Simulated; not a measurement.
# Hf: the cost of one run

Computed with an electronic-structure code (DFT r2SCAN, scalar-relativistic, plane waves, PAW, unless a step's input says otherwise).

## 1. The starting structure

The structure is trigonal, space group R-3m (No. 166). Conventional cell: a = 3.371 Å, b = 3.371 Å, c = 6.530 Å, α = 90.00°, β = 90.00°, γ = 120.00°. Hf (site symmetry -3m) is surrounded by 6 Hf at 2.92 Å.

Structure file:

```
Hf
1.0
     1.68552    0.97313    2.17656
    -1.68552    0.97313    2.17656
     0.00000   -1.94627    2.17656
Hf
1
Direct
  0.00000 0.00000 0.00000
```

This is candidate A: alpha-mercury type (R-3m, No. 166).

(A quick probe on a coarse mesh, which set the mesh and smearing, is not shown.)

## 3. Rough relaxation on the coarse mesh (candidate A)

input.yaml reads:

```yaml
crystal:
  lattice:
    - [1.6855176993, 0.9731340974, 2.1765581209]
    - [-1.6855176993, 0.9731340974, 2.1765581209]
    - [0.0, -1.9462681948, 2.1765581209]
  atoms:
    - { symbol: Hf, position: [0.0, 0.0, 0.0] }
basis:
  ecutwfc: 500
kpoints:
  mp_grid: { grid: [6, 6, 6] }
hamiltonian:
  xc: r2scan
scf:
  occupations: { method: gaussian, width: 0.1 }
  lower_state_search: "off"
output:
  forces: true
  stress: true
  eigenvalues: true
relax:
  adjacent_minimum: "off"
  f_tol: 0.04
  max_steps: 70
  cell: { stress_tol: 0.4 }
```

What time and memory should one allow on 1 thread of an x86-64 CPU, shared host?

About 8.5 s, with a peak of 0.48 GiB.
